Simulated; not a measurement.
# C2H3BNO: single point in a Gaussian basis in Python

Aim: a single point in a Gaussian basis, for C2H3BNO, run from a script. SMILES: C[B]N=C=O.

Program: the Python package of the program. Level of theory: PBE/cc-pVDZ. These are calculated values, not measurements.

## Step 1: The structure

Bond lengths: C1–B2 1.568 Å, B2–N3 1.511 Å, N3–C4 1.359 Å, C4–O5 1.176 Å, C1–H6 1.186 Å, C1–H7 1.094 Å, C1–H8 1.066 Å. Angles: C1–B2–N3 120.8°, B2–C1–H6 106.2°, B2–C1–H7 110.5°, B2–C1–H8 109.8°, H6–C1–H7 107.3°, H6–C1–H8 108.5°, H7–C1–H8 114.2°, B2–N3–C4 119.1°, N3–C4–O5 175.4°.

The script holds or builds the structure itself.

## Step 2: Script

File energy_c2h3bno.py:

```python
import json
import sys

import dft as az
import numpy as np

GEOMETRY = """
C    -1.02130   -1.09010    0.17330
B     0.22380   -0.30360   -0.36500
N     0.57000    1.06330    0.17890
C     1.71610    1.66760   -0.23250
O     2.65680    2.23040   -0.65730
H    -1.96450   -0.40500   -0.04250
H    -0.95390   -1.21870    1.25730
H    -1.13480   -2.00110   -0.36790
"""

c2h3bno = az.Crystal.molecule()
for line in GEOMETRY.strip().splitlines():
    symbol, *xyz = line.split()
    c2h3bno = c2h3bno.atom(symbol, [float(v) for v in xyz])

model = c2h3bno.calculation().basis(gaussian="cc-pVDZ").functional("pbe").spin("collinear", total=1).forces()
print(model.to_yaml())
try:
    rep = model.run(threads=1).report
except az.DftError as error:
    sys.exit(f"{type(error).__name__}: {error}")

print(f"E = {rep['free_energy_ev']:.6f} eV = {rep['free_energy_ev'] / 27.211386246:.7f} Ha")
print("converged:", rep["converged"], " doubts:", rep["published_state_doubts"] or "none")

symbols = [site.symbol for site in c2h3bno.cartesian_sites]
forces = np.array(rep["forces_ev_ang"])
print("largest force", round(float(np.linalg.norm(forces, axis=1).max()), 4), "eV/A, rms", round(float(np.sqrt((forces ** 2).mean())), 4))

charges = rep["charge_distribution"]
print("dipole moment", round(4.803205 * float(np.linalg.norm(charges["dipole_moment_e_ang"])), 3), "D")
print("Mulliken:", [(s, round(q, 3)) for s, q in zip(symbols, charges["mulliken_charges_e"])])
with open("c2h3bno.json", "w") as handle:
    json.dump({k: rep[k] for k in ("free_energy_ev", "reference_energy_ev", "n_occupied", "n_virtual")}, handle, indent=1)
```

## Step 3: Launch

Launch:

```sh
python energy_c2h3bno.py
```

The program printed:

```text
crystal:
  periodic: [false, false, false]
  atoms:
    - { symbol: C, position_ang: [-1.0213, -1.0901, 0.1733] }
    - { symbol: B, position_ang: [0.2238, -0.3036, -0.365] }
    - { symbol: "N", position_ang: [0.57, 1.0633, 0.1789] }
    - { symbol: C, position_ang: [1.7161, 1.6676, -0.2325] }
    - { symbol: O, position_ang: [2.6568, 2.2304, -0.6573] }
    - { symbol: H, position_ang: [-1.9645, -0.405, -0.0425] }
    - { symbol: H, position_ang: [-0.9539, -1.2187, 1.2573] }
    - { symbol: H, position_ang: [-1.1348, -2.0011, -0.3679] }
basis:
  gaussian:
    orbitals: cc-pVDZ
hamiltonian:
  xc: pbe
magnetization:
  spin_polarized: true
  initial_magnetization: 1.0
output:
  forces: true

E = -6327.343244 eV = -232.5255754 Ha
converged: True  doubts: none
largest force 5.7992 eV/A, rms 1.836
dipole moment 0.731 D
Mulliken: [('C', -0.092), ('B', -0.094), ('N', -0.186), ('C', 0.245), ('O', -0.054), ('H', 0.067), ('H', 0.058), ('H', 0.056)]
```

Run time: 4.5 s. Hardware: 1 thread of Arm Neoverse V1, shared host; peak memory 0.2 GiB.

It wrote c2h3bno.json:

```json
{
 "free_energy_ev": -6327.343243596453,
 "reference_energy_ev": -6327.343243596453,
 "n_occupied": [
  18,
  17
 ],
 "n_virtual": [
  67,
  68
 ]
}
```

Lines on the test bed's own set-up are left out of the output.

## Step 4: The run's own record

From the engine's report, whether the script printed it or not:

| item | value |
| --- | --- |
| SCF cycles in all | 23 |
| orbitals | 85 |
| total energy (eV) | -6327.34324 |

## Step 5: Results

| quantity | value |
| --- | --- |
| total energy | -6327.3432 eV |
| largest force | 5.799 eV/Å |
| dipole moment | 0.73 D |
| <S²> of the mean field (pure state) | 0.753 (0.75) |

Forces reach 5.80 eV/Å, so the atoms aren't at rest. What to keep in mind:
- The geometry is a force-field or estimated start, not a minimum of this method, and the basis set is short of its limit.
- The species is open-shell (spin multiplicity 2).
